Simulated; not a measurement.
# Ta3Ru2: what a guessed cell relaxes into, part 3 of 4

Aim: relax a trial structure of Ta3Ru2 and see where it ends, then test the end with a random kick.

DFT PBE, scalar-relativistic, plane waves, PAW. The steps go on from the part before.

## 5. Final relaxation

The end of the coarse run is made exact in the group found at a tolerance of 0.06 Å and reduced to its primitive cell.

input.yaml

```yaml
crystal:
  lattice:
    - [3.9056057617, 0.0, 0.0]
    - [0.0, 3.9056057617, 0.0]
    - [0.0, 0.0, 6.3404360171]
  atoms:
    - { symbol: Ta, position: [0.5, 0.5, 0.0539926467] }
    - { symbol: Ta, position: [0.5, 0.0, 0.705440363] }
    - { symbol: Ta, position: [0.0, 0.5, 0.705440363] }
    - { symbol: Ru, position: [0.5, 0.0, 0.3173602587] }
    - { symbol: Ru, position: [0.0, 0.5, 0.3173602587] }
basis:
  ecutwfc: 420
kpoints:
  mp_grid: { grid: [10, 10, 6] }
hamiltonian:
  xc: pbe
scf:
  occupations: { method: gaussian, width: 0.1 }
output:
  forces: true
  stress: true
  eigenvalues: true
  write_density: true
  write_potential: true
  elf: true
  volumetric_format: npy
relax:
  adjacent_minimum: "off"
  f_tol: 0.01
  max_steps: 80
  cell: { stress_tol: 0.05 }
```

Run with:

```sh
dft run input.yaml --threads 1 --pin off --max-ram 2560MiB --backend cpu --events-out ev --progress --plain --runs-dir out
```

What it wrote:

```text
Warning: RAYON_NUM_THREADS=1 ignored (pool sized by the plan → 1); use --threads N
[... 9 set-up lines as earlier in the session ...]
Crystal: 5 atoms, lattice volume = 96.715 Å³
Basis set: ecut = 420 eV, 1893 PW (Γ), exchange–correlation on 54×54×90 points (8 copies of the dense FFT grid, shifted against one another)
Bands: 43, of which v1, the nominal top of the filled ones, is band 36 counted from 1 (35 counted from 0)
[... 1 set-up line as earlier in the session ...]
Space group: P4mm (ITA 99), of the structure as read, at distance tolerance 4.6e-5 Å
k-points: 84 of 600 (time reversal used)
[... 8 set-up lines as earlier in the session ...]
SCF iter   1: F=—  HF=-41550.076717 eV  |F-HF|=—  |Δ(HF+E_count)|=         —  Δρ=1.30e-2  dr2=2.56e-1  ethr=1.77e-3  ⟨swp⟩=4.6  Hψ=12406  notcnv=0
preconditioner: auto → Kerker (q_TF=auto, 2.591 Å⁻¹)  [metal: Δε(μ)=0.003 eV  Ē_g=4.043 eV  σ=0.100 eV  W_gap=0.02  n_scr=36 (ndim 8)  ℏωp=21.0 eV  f_vac=0.002  D(μ)=7.38/eV (n_scr^D=74)]
SCF iter   2: F=—  HF=-41550.053206 eV  |F-HF|=—  |Δ(HF+E_count)|=   2.35e-2  Δρ=5.59e-3  dr2=6.13e-2  ethr=3.61e-4  ⟨swp⟩=1.0  Hψ=4284  notcnv=0  defer=1
SCF iter   3: F=—  HF=-41550.046036 eV  |F-HF|=—  |Δ(HF+E_count)|=   7.17e-3  Δρ=1.18e-3  dr2=1.97e-3  ethr=8.63e-5  ⟨swp⟩=2.0  Hψ=4136  notcnv=0  defer=1
SCF iter   4: F=—  HF=-41550.045873 eV  |F-HF|=—  |Δ(HF+E_count)|=   1.64e-4  Δρ=3.12e-4  dr2=1.14e-4  ethr=2.78e-6  ⟨swp⟩=2.0  Hψ=4719  notcnv=0  defer=1
SCF iter   5: F=—  HF=-41550.045869 eV  |F-HF|=—  |Δ(HF+E_count)|=   3.54e-6  Δρ=1.02e-4  dr2=1.34e-5  ethr=1.61e-7  ⟨swp⟩=2.5  Hψ=5566  notcnv=0  defer=1
SCF iter   6: F=—  HF=-41550.045842 eV  |F-HF|=—  |Δ(HF+E_count)|=   2.77e-5  Δρ=2.96e-5  dr2=1.02e-6  ethr=1.89e-8  ⟨swp⟩=2.1  Hψ=4826  notcnv=0  defer=1
SCF iter   7: F=—  HF=-41550.045842 eV  |F-HF|=—  |Δ(HF+E_count)|=   1.81e-7  Δρ=8.10e-6  dr2=1.04e-7  ethr=1.41e-10  ⟨swp⟩=14.3  Hψ=26789  notcnv=0
SCF iter   8: F=-41550.045842 eV  HF=-41550.045842 eV  |F-HF|=1.62e-9  |Δ(HF+E_count)|=   1.64e-8  Δρ=3.26e-6  dr2=1.29e-8  ethr=1.41e-10  ⟨swp⟩=8.0  Hψ=21567  notcnv=0
SCF 1 converged in 8 iterations: F = -41550.045842 eV  dr2 = 1.29e-8
relax step   1: F+E_penalty+E_count = -41550.04584172 eV  Δ(F+E_penalty+E_count) = +0.000e0 eV  max|allowed force component| = 1.233e-1 eV/Å  Δτ_max = 0.0000 Å  P = -0.177 GPa  Ω = 96.715 Å³  (8 SCF iters, dr2 threshold 1.00e-7 eV, accepted)
Crystal: 5 atoms, lattice volume = 96.859 Å³
[... 2 set-up lines as earlier in the session ...]
iter 1 solved again at ethr=1.02e-4 eV; its pass at ethr=3.10e-3 eV (dr2=7.23e-2 eV) is discarded
SCF iter   1: F=—  HF=-41550.051201 eV  |F-HF|=—  |Δ(HF+E_count)|=         —  Δρ=4.17e-3  dr2=7.22e-2  ethr=1.02e-4  ⟨swp⟩=1.0  Hψ=12846  notcnv=0
preconditioner: auto → Kerker (q_TF=auto, 2.591 Å⁻¹)  [metal: Δε(μ)=0.008 eV  Ē_g=4.047 eV  σ=0.100 eV  W_gap=0.05  n_scr=36 (ndim 8)  ℏωp=21.0 eV  f_vac=0.000  D(μ)=7.48/eV (n_scr^D=90)]
SCF iter   2: F=—  HF=-41550.048299 eV  |F-HF|=—  |Δ(HF+E_count)|=   2.90e-3  Δρ=1.70e-3  dr2=1.58e-2  ethr=1.02e-4  ⟨swp⟩=1.0  Hψ=3612  notcnv=0
SCF iter   3: F=—  HF=-41550.047347 eV  |F-HF|=—  |Δ(HF+E_count)|=   9.53e-4  Δρ=2.85e-4  dr2=2.16e-4  ethr=2.22e-5  ⟨swp⟩=1.0  Hψ=3613  notcnv=0
SCF iter   4: F=—  HF=-41550.047306 eV  |F-HF|=—  |Δ(HF+E_count)|=   4.04e-5  Δρ=6.08e-5  dr2=4.15e-6  ethr=3.04e-7  ⟨swp⟩=2.0  Hψ=4726  notcnv=0
SCF iter   5: F=—  HF=-41550.047306 eV  |F-HF|=—  |Δ(HF+E_count)|=   2.12e-8  Δρ=2.08e-5  dr2=6.94e-7  ethr=5.84e-9  ⟨swp⟩=2.3  Hψ=5836  notcnv=0
SCF iter   6: F=-41550.047306 eV  HF=-41550.047306 eV  |F-HF|=2.90e-8  |Δ(HF+E_count)|=   5.01e-8  Δρ=7.50e-6  dr2=1.00e-7  ethr=7.04e-10  ⟨swp⟩=10.5  Hψ=24996  notcnv=0
SCF 2 converged in 6 iterations: F = -41550.047306 eV  dr2 = 1.00e-7
relax step   2: F+E_penalty+E_count = -41550.04730612 eV  Δ(F+E_penalty+E_count) = -1.464e-3 eV  max|allowed force component| = 1.846e-2 eV/Å  Δτ_max = 0.0112 Å  P = -0.119 GPa  Ω = 96.859 Å³  energy of the carried Pulay correction = -4.746e-5 eV  (6 SCF iters, dr2 threshold 5.00e-7 eV, accepted)
Crystal: 5 atoms, lattice volume = 96.738 Å³
iter 1 solved again at ethr=2.69e-6 eV; its pass at ethr=3.10e-3 eV (dr2=1.91e-3 eV) is discarded
SCF iter   1: F=—  HF=-41550.048323 eV  |F-HF|=—  |Δ(HF+E_count)|=         —  Δρ=9.30e-4  dr2=1.85e-3  ethr=2.69e-6  ⟨swp⟩=2.0  Hψ=15968  notcnv=0
preconditioner: auto → Kerker (q_TF=auto, 2.591 Å⁻¹)  [metal: Δε(μ)=0.006 eV  Ē_g=4.040 eV  σ=0.100 eV  W_gap=0.03  n_scr=36 (ndim 8)  ℏωp=21.0 eV  f_vac=0.000  D(μ)=7.76/eV (n_scr^D=106)]
SCF iter   2: F=—  HF=-41550.048104 eV  |F-HF|=—  |Δ(HF+E_count)|=   2.19e-4  Δρ=4.91e-4  dr2=4.78e-4  ethr=2.61e-6  ⟨swp⟩=1.0  Hψ=3615  notcnv=0
SCF iter   3: F=—  HF=-41550.047990 eV  |F-HF|=—  |Δ(HF+E_count)|=   1.14e-4  Δρ=8.81e-5  dr2=1.55e-5  ethr=6.74e-7  ⟨swp⟩=2.3  Hψ=5189  notcnv=0
SCF iter   4: F=—  HF=-41550.047987 eV  |F-HF|=—  |Δ(HF+E_count)|=   3.01e-6  Δρ=2.19e-5  dr2=7.04e-7  ethr=2.18e-8  ⟨swp⟩=2.0  Hψ=5891  notcnv=0
iter 5 did not close the SCF: its close was put off for the readings that it lacked (scf_convergence_deferred on its scf_iter line)
SCF iter   5: F=-41550.047987 eV  HF=-41550.047987 eV  |F-HF|=6.62e-8  |Δ(HF+E_count)|=   2.60e-8  Δρ=7.72e-6  dr2=1.24e-7  ethr=9.91e-10  ⟨swp⟩=1.9  Hψ=3982  notcnv=0
SCF iter   6: F=-41550.047987 eV  HF=-41550.047987 eV  |F-HF|=1.07e-8  |Δ(HF+E_count)|=   2.46e-9  Δρ=3.18e-6  dr2=2.15e-8  ethr=1.74e-10  ⟨swp⟩=7.2  Hψ=22651  notcnv=0
SCF 3 converged in 6 iterations: F = -41550.047987 eV  dr2 = 2.15e-8
relax step   3: F+E_penalty+E_count = -41550.04798709 eV  Δ(F+E_penalty+E_count) = -6.810e-4 eV  max|allowed force component| = 3.244e-2 eV/Å  Δτ_max = 0.0026 Å  P = +0.193 GPa  Ω = 96.738 Å³  energy of the carried Pulay correction = -7.642e-6 eV  (6 SCF iters, dr2 threshold 5.00e-7 eV, accepted)
Crystal: 5 atoms, lattice volume = 96.954 Å³
Basis set: ecut = 420 eV, 1909 PW (Γ), exchange–correlation on 54×54×90 points (8 copies of the dense FFT grid, shifted against one another)
iter 1 solved again at ethr=1.27e-5 eV; its pass at ethr=3.10e-3 eV (dr2=9.04e-3 eV) is discarded
SCF iter   1: F=—  HF=-41550.048696 eV  |F-HF|=—  |Δ(HF+E_count)|=         —  Δρ=1.57e-3  dr2=9.01e-3  ethr=1.27e-5  ⟨swp⟩=3.0  Hψ=16474  notcnv=0
preconditioner: auto → Kerker (q_TF=auto, 2.590 Å⁻¹)  [metal: Δε(μ)=0.002 eV  Ē_g=4.038 eV  σ=0.100 eV  W_gap=0.01  n_scr=36 (ndim 8)  ℏωp=21.0 eV  f_vac=0.000  D(μ)=7.69/eV (n_scr^D=106)]
SCF iter   2: F=—  HF=-41550.048269 eV  |F-HF|=—  |Δ(HF+E_count)|=   4.27e-4  Δρ=6.52e-4  dr2=1.88e-3  ethr=1.27e-5  ⟨swp⟩=1.0  Hψ=3612  notcnv=0
SCF iter   3: F=—  HF=-41550.048135 eV  |F-HF|=—  |Δ(HF+E_count)|=   1.34e-4  Δρ=1.08e-4  dr2=2.60e-5  ethr=2.65e-6  ⟨swp⟩=1.0  Hψ=3612  notcnv=0
SCF iter   4: F=—  HF=-41550.048106 eV  |F-HF|=—  |Δ(HF+E_count)|=   2.93e-5  Δρ=2.59e-5  dr2=9.39e-7  ethr=3.66e-8  ⟨swp⟩=2.0  Hψ=5630  notcnv=0
iter 5 did not close the SCF: its close was put off for the readings that it lacked (scf_convergence_deferred on its scf_iter line)
SCF iter   5: F=-41550.048106 eV  HF=-41550.048106 eV  |F-HF|=9.63e-8  |Δ(HF+E_count)|=   1.51e-8  Δρ=8.90e-6  dr2=1.36e-7  ethr=1.32e-9  ⟨swp⟩=2.0  Hψ=4505  notcnv=0
SCF iter   6: F=-41550.048106 eV  HF=-41550.048106 eV  |F-HF|=6.48e-10  |Δ(HF+E_count)|=   3.95e-9  Δρ=1.86e-6  dr2=4.71e-9  ethr=1.91e-10  ⟨swp⟩=7.4  Hψ=22448  notcnv=0
SCF 4 converged in 6 iterations: F = -41550.048106 eV  dr2 = 4.71e-9
relax step   4: F+E_penalty+E_count = -41550.04810571 eV  Δ(F+E_penalty+E_count) = -1.186e-4 eV  max|allowed force component| = 6.961e-3 eV/Å  Δτ_max = 0.0014 Å  P = -0.093 GPa  Ω = 96.954 Å³  energy of the carried Pulay correction = -7.901e-5 eV  (6 SCF iters, dr2 threshold 1.53e-7 eV, accepted)
Crystal: 5 atoms, lattice volume = 96.885 Å³
iter 1 solved again at ethr=1.62e-6 eV; its pass at ethr=3.10e-3 eV (dr2=1.15e-3 eV) is discarded
SCF iter   1: F=—  HF=-41550.048227 eV  |F-HF|=—  |Δ(HF+E_count)|=         —  Δρ=5.32e-4  dr2=1.14e-3  ethr=1.62e-6  ⟨swp⟩=1.0  Hψ=12762  notcnv=0
preconditioner: auto → Kerker (q_TF=auto, 2.591 Å⁻¹)  [metal: Δε(μ)=0.010 eV  Ē_g=4.035 eV  σ=0.100 eV  W_gap=0.06  n_scr=36 (ndim 8)  ℏωp=21.0 eV  f_vac=0.000  D(μ)=7.82/eV (n_scr^D=106)]
SCF iter   2: F=—  HF=-41550.048187 eV  |F-HF|=—  |Δ(HF+E_count)|=   4.00e-5  Δρ=2.20e-4  dr2=2.46e-4  ethr=1.60e-6  ⟨swp⟩=1.0  Hψ=3612  notcnv=0
SCF iter   3: F=—  HF=-41550.048173 eV  |F-HF|=—  |Δ(HF+E_count)|=   1.31e-5  Δρ=3.67e-5  dr2=2.96e-6  ethr=3.46e-7  ⟨swp⟩=1.0  Hψ=3612  notcnv=0
SCF iter   4: F=—  HF=-41550.048156 eV  |F-HF|=—  |Δ(HF+E_count)|=   1.78e-5  Δρ=8.19e-6  dr2=8.12e-8  ethr=4.16e-9  ⟨swp⟩=2.1  Hψ=6558  notcnv=0
iter 5 did not close the SCF: its close was put off for the readings that it lacked (scf_convergence_deferred on its scf_iter line)
SCF iter   5: F=-41550.048156 eV  HF=-41550.048156 eV  |F-HF|=2.60e-9  |Δ(HF+E_count)|=   2.71e-9  Δρ=2.67e-6  dr2=5.97e-9  ethr=1.14e-10  ⟨swp⟩=2.2  Hψ=4580  notcnv=0
SCF iter   6: F=-41550.048156 eV  HF=-41550.048156 eV  |F-HF|=1.46e-11  |Δ(HF+E_count)|=  4.66e-10  Δρ=6.53e-7  dr2=4.22e-10  ethr=8.40e-12  ⟨swp⟩=5.9  Hψ=21189  notcnv=0
SCF 5 converged in 6 iterations: F = -41550.048156 eV  dr2 = 4.22e-10
relax step   5: F+E_penalty+E_count = -41550.04815571 eV  Δ(F+E_penalty+E_count) = -5.001e-5 eV  max|allowed force component| = 7.334e-4 eV/Å  Δτ_max = 0.0007 Å  P = +0.001 GPa  Ω = 96.885 Å³  energy of the carried Pulay correction = -5.626e-5 eV  (6 SCF iters, dr2 threshold 2.25e-8 eV, accepted)
Initial wavefunctions: pseudopotential atomic-orbital guess (no wavefunctions were taken with the density)
iter 1 solved again at ethr=1.75e-7 eV; its pass at ethr=3.10e-3 eV (dr2=1.24e-4 eV) is discarded
SCF iter   1: F=—  HF=-41550.048146 eV  |F-HF|=—  |Δ(HF+E_count)|=         —  Δρ=1.42e-4  dr2=4.51e-7  ethr=1.75e-7  ⟨swp⟩=4.0  Hψ=22824  notcnv=0
preconditioner: auto → Kerker (q_TF=auto, 2.591 Å⁻¹)  [metal: Δε(μ)=0.008 eV  Ē_g=4.037 eV  σ=0.100 eV  W_gap=0.05  n_scr=36 (ndim 8)  ℏωp=21.0 eV  f_vac=0.000  D(μ)=7.79/eV (n_scr^D=106)]
SCF iter   2: F=—  HF=-41550.048188 eV  |F-HF|=—  |Δ(HF+E_count)|=   4.16e-5  Δρ=7.22e-5  dr2=1.13e-7  ethr=6.36e-10  ⟨swp⟩=2.0  Hψ=5478  notcnv=0
SCF iter   3: F=—  HF=-41550.048210 eV  |F-HF|=—  |Δ(HF+E_count)|=   2.20e-5  Δρ=1.33e-6  dr2=2.96e-10  ethr=1.60e-10  ⟨swp⟩=1.0  Hψ=3613  notcnv=0
iter 4 did not close the SCF: its close was put off for the readings that it lacked (scf_convergence_deferred on its scf_iter line)
SCF iter   4: F=-41550.048210 eV  HF=-41550.048210 eV  |F-HF|=1.46e-11  |Δ(HF+E_count)|=   5.14e-9  Δρ=1.98e-7  dr2=2.54e-11  ethr=1.00e-12  ⟨swp⟩=2.0  Hψ=5444  notcnv=0
iter 5 did not close the SCF: its close was put off for the readings that it lacked (scf_convergence_deferred on its scf_iter line)
SCF iter   5: F=-41550.048210 eV  HF=-41550.048210 eV  |F-HF|=7.28e-12  |Δ(HF+E_count)|=  2.18e-11  Δρ=5.91e-8  dr2=4.30e-12  ethr=1.00e-12  ⟨swp⟩=1.0  Hψ=3612  notcnv=0
iter 6 did not close the SCF: its close was put off for the readings that it lacked (scf_convergence_deferred on its scf_iter line)
SCF iter   6: F=-41550.048210 eV  HF=-41550.048210 eV  |F-HF|=1.46e-11  |Δ(HF+E_count)|=  2.18e-11  Δρ=1.82e-8  dr2=4.64e-13  ethr=1.00e-12  ⟨swp⟩=1.0  Hψ=3612  notcnv=0
iter 7 did not close the SCF: its close was put off for the readings that it lacked (scf_convergence_deferred on its scf_iter line)
SCF iter   7: F=-41550.048210 eV  HF=-41550.048210 eV  |F-HF|=0.00e0  |Δ(HF+E_count)|=  1.46e-11  Δρ=4.52e-9  dr2=2.61e-14  ethr=1.00e-12  ⟨swp⟩=1.0  Hψ=3612  notcnv=0
SCF iter   8: F=-41550.048210 eV  HF=-41550.048210 eV  |F-HF|=7.28e-12  |Δ(HF+E_count)|=  1.46e-11  Δρ=1.48e-9  dr2=3.56e-15  ethr=1.00e-12  ⟨swp⟩=3.0  Hψ=11810  notcnv=0
SCF 6 converged in 8 iterations: F = -41550.048210 eV  dr2 = 3.56e-15
relax step   6: F+E_penalty+E_count = -41550.04820986 eV  Δ(F+E_penalty+E_count) = -5.415e-5 eV  max|allowed force component| = 7.422e-4 eV/Å  Δτ_max = 0.0000 Å  P = +0.002 GPa  Ω = 96.885 Å³  stress off target by 1.99e-3 GPa  SCF on the basis re-selected at this cell (its energy is not comparable with the rows above)  (8 SCF iters)
basis re-selected at this cell: Δ(F+E_penalty+E_count) = -5.415e-5 eV, ΔP = +0.000 GPa vs the last step (what re-selecting the basis moved, of the pressure what is left beyond the Pulay correction that the steps carried, after the strain that the cell walked since its last selection, with what the two solves' SCF thresholds leave and, on support functions, any second-order correction that the steps lacked; it is no measure of the basis error at this ecutwfc). This SCF's stress stands 1.99e-3 GPa from its target on what of the cell is left free (relax.cell.stress_tol is 5.00e-2 GPa) and its largest allowed force component is 7.42e-4 eV/Å (relax.f_tol is 1.00e-2 eV/Å): within both
SCF converged after 8 iterations
Free energy (F): -41550.048210 eV
Harris-Foulkes:  -41550.048210 eV  (|F-HF|=7.28e-12)
Internal energy: -41550.009280 eV  (E = F + TS)
E sigma→0 (E₀):  -41550.028745 eV
Entropy (-TS):   -0.038930 eV (-7.786 meV/atom)
Fermi energy:    16.417480 eV
--- Per-component energies (eV) ---
  E_band       = -721.015387
  E_kinetic    = 2125.604162
  E_local      = -5874.333825  (includes V_loc(G=0)·N_el)
  E_nonlocal   = 737.856841
  E_hartree    = 2080.014989
  E_xc         = -1032.139640
  E_vxc        = -1084.742973  (∫ρ·V_xc dr)
  E_paw        = -32113.630375  (= ΣΔE_a)
  E_vpaw       = -785.429719  (= ΣTr[D̂ρ^β])
  E_aug_tail   = 0.000146  (compensation charges beyond the density's cutoff)
  E_ewald      = -7473.381578
  E_smearing   = -0.038930  (= −TS)
  E_closure    = 0.000000  (closes the sum)
  Σ components = -41550.048210   (vs F -41550.048210, Δ=0.00e0)
--- Forces (eV/Å), atoms counted from 1 ---
  atom   1  Ta     0.00000000     0.00000000    -0.00056396
  atom   2  Ta    -0.00000000    -0.00000000    -0.00046019
  atom   3  Ta     0.00000000     0.00000000    -0.00046019
  atom   4  Ru    -0.00000000    -0.00000000     0.00074217
  atom   5  Ru     0.00000000     0.00000000     0.00074217
  max |Σ_I F_I| component: 3.69e-9 eV/Å
--- Stress (GPa, compression-positive) ---
        0.001733       0.000000      -0.000000
        0.000000       0.001733      -0.000000
       -0.000000      -0.000000       0.001994
  P = ⅓ Tr σ = 0.0018 GPa (0.018 kbar)
--- Band table (eV; the first three rows and the last of 84) ---
  k-point 0: bands = ["-55.7774", "-55.6968", "-51.2914", "-51.0605", "-50.9167", "-25.9814", "-25.9814", "-25.8709", "-25.7784", "-25.5667", "-25.5667", "-18.0387", "-18.0387", "-17.9788", "-17.8021", "-17.8021", "-17.4907", "-17.4566", "-17.0751", "-17.0751", "9.3008", "11.5721", "12.5031", "12.5616", "12.6221", "13.0752", "13.2671", "13.2671", "13.6267", "14.2687", "14.6958", "14.6958", "15.3936", "16.1678", "16.1678", "17.0769", "18.2828", "18.4380", "18.6405", "18.6924", "19.8141", "19.8141", "20.2444"]
  k-point 1: bands = ["-55.7774", "-55.6968", "-51.2916", "-51.0604", "-50.9167", "-25.9814", "-25.9814", "-25.8710", "-25.7783", "-25.5667", "-25.5667", "-18.0406", "-18.0406", "-17.9674", "-17.8004", "-17.8004", "-17.5028", "-17.4573", "-17.0749", "-17.0749", "9.4412", "11.6279", "12.1559", "12.5780", "12.7738", "13.1284", "13.1284", "13.2457", "13.5631", "14.2325", "14.9569", "14.9569", "15.1824", "16.2131", "16.2131", "16.9145", "17.8314", "18.5996", "18.6794", "18.6924", "19.3274", "19.3274", "20.5296"]
  k-point 2: bands = ["-55.7774", "-55.6968", "-51.2920", "-51.0600", "-50.9167", "-25.9814", "-25.9814", "-25.8712", "-25.7780", "-25.5667", "-25.5667", "-18.0442", "-18.0442", "-17.9426", "-17.7970", "-17.7970", "-17.5291", "-17.4584", "-17.0746", "-17.0746", "9.8263", "11.3528", "12.0364", "12.6126", "12.7916", "12.9234", "12.9234", "13.4951", "13.7026", "14.1592", "14.7297", "15.4551", "15.4551", "16.1953", "16.3255", "16.3255", "17.4865", "18.5495", "18.5495", "18.6924", "18.7568", "18.9681", "20.5020"]
  k-point 83: bands = ["-55.7359", "-55.7359", "-51.2911", "-50.9889", "-50.9889", "-26.1100", "-25.9009", "-25.8319", "-25.8319", "-25.6382", "-25.4648", "-18.2333", "-18.1297", "-17.9607", "-17.9607", "-17.6491", "-17.4779", "-17.4779", "-16.9920", "-16.9786", "12.4127", "12.4127", "12.5011", "12.5946", "13.2788", "13.5661", "13.8072", "13.8072", "14.6261", "14.6261", "15.1955", "15.3711", "15.3711", "16.5387", "16.6589", "16.6589", "17.2925", "17.7957", "17.9388", "18.5207", "18.5207", "18.7012", "19.3591"]
--- Relaxed structure (5 steps of the walk, 5 accepted, 1 SCFs on fresh bases) ---
  F+E_penalty+E_count = -41550.04820986 eV   max|allowed force component| = 7.422e-4 eV/Å   (the final SCF, on the basis selected at the relaxed cell)
  cell:  # Å, volume = 96.8851 Å³
    - [3.9239780805926316, -5.735416430393521e-34, -4.240622730624684e-18]
    - [-5.735416430393521e-34, 3.9239780805926316, 4.8341367056173965e-33]
    - [-6.884309051326873e-18, 7.847831130436567e-33, 6.292220115940444]
  atoms:
    - { symbol: Ta, position: [0.5, 0.5, 0.05554784240494447] }
    - { symbol: Ta, position: [0.5, 8.333717749836827e-34, 0.7054042484972117] }
    - { symbol: Ta, position: [-1.1390968216874782e-20, 0.5, 0.7054042484972117] }
    - { symbol: Ru, position: [0.5, -1.3363535563347817e-33, 0.3166187753503159] }
    - { symbol: Ru, position: [-2.3387317054147093e-19, 0.5, 0.3166187753503159] }
```

Wall time 3.6 min (1 thread of Arm Neoverse V2, shared host); peak memory 0.51 GiB.

The steps of the relaxation:

| step | E - E(step 1) (eV/cell) | largest force component (eV/Å) | pressure (GPa) | volume (Å³) |
| --- | --- | --- | --- | --- |
| 1 | 0.0000 | 0.1233 | -0.18 | 96.72 |
| 2 | -0.0015 | 0.0185 | -0.12 | 96.86 |
| 3 | -0.0021 | 0.0324 | 0.19 | 96.74 |
| 4 | -0.0023 | 0.0070 | -0.09 | 96.95 |
| 5 | -0.0023 | 0.0007 | 0.00 | 96.89 |
| 6 | -0.0024 | 0.0007 | 0.00 | 96.89 |

Step 1 is the start. Step 6 repeats the geometry before it on a plane-wave basis chosen anew for that cell, so its energy need not be comparable with the rows above.

|  | before | after | change |
| --- | --- | --- | --- |
| a (Å) | 3.906 | 3.924 | +0.5 % |
| b (Å) | 3.906 | 3.924 | +0.5 % |
| c (Å) | 6.340 | 6.292 | -0.8 % |
| volume (Å³/atom) | 19.34 | 19.38 | +0.2 % |
| shortest distance (Å) | 2.461 | 2.446 | -0.6 % |
| space group (0.01 Å) | P4mm | P4mm | same |

Forces and stress were held to the start's 8 operations: a distortion of lower symmetry was not tested.

Density in a lattice plane of the grid's cell (edges 3.92 and 6.29 Å, at 0.500 of the third edge), which holds Ta and Ru.

Values in e/Å³, 12 rows by 8 columns:
```
 0.22  0.23  0.29  0.70  1.19  0.70  0.29  0.23
 1.77  0.91  0.32  0.27  0.27  0.27  0.32  0.91
 4.32  3.54  0.54  0.25  0.22  0.25  0.54  3.54
 4.04  3.65  0.52  0.19  0.16  0.19  0.52  3.65
 2.09  1.07  0.24  0.13  0.11  0.13  0.24  1.07
 0.66  0.44  0.20  0.11  0.09  0.11  0.20  0.44
 4.34  2.11  0.34  0.13  0.10  0.13  0.34  2.11
10.01  6.26  0.68  0.21  0.16  0.21  0.68  6.26
 7.79  4.04  0.66  0.33  0.28  0.33  0.66  4.04
 1.02  0.68  0.52  1.42  2.48  1.42  0.52  0.68
 0.20  0.24  0.63  3.84  3.81  3.84  0.63  0.24
 0.15  0.18  0.49  3.41  4.46  3.41  0.49  0.18
```
Columns run along the first of these edges and rows up along the second, over one cell in 8 and 12 even steps from the bottom left corner. Atoms in the plane (fractional): Ta at (0.50, 0.06), Ta at (1.00, 0.71), Ru at (1.00, 0.32).

ELF in the same plane.

Ten even steps from ' ' (0.02) to '@' (0.74):
```
======----**%%%%%%**----====
::::--==--::::::::::--==--::
**++----====------====----++
@@@@**----**######**----**@@
--##%%==::==##%%##==::==%%##
  ==@@++..--**##**--..++@@==
++%%@@==..::==++==::..==@@%%
%%%%++::..::--==--::..::++%%
====--::::::::::::::::::--==
======----::::::::::----====
**++==::::::::..::::::::==++
%%%%##--::::::::::::::--##%%
==##%%++::::------::::++%%##
--**%%++------::------++%%**
%%%%##++==--::..::--==++##%%
##**++====----==----====++**
----======##%%@@%%##======--
--------++@@##--##@@++------
====--::**@@==  ==@@**::--==
++==--::**@@%%++%%@@**::--==
```
Columns run along the first of these edges and rows up along the second, over one cell in 14 and 20 even steps from the bottom left corner. Atoms in the plane (fractional): Ta at (0.50, 0.06), Ta at (1.00, 0.71), Ru at (1.00, 0.32).

Both are smooth fields of the valence electrons: close to the nuclei they are not physical.

Outside the cores ELF peaks at 0.62 between the atoms, 1.9 Å from Ta.

[end of part 3 of 4]
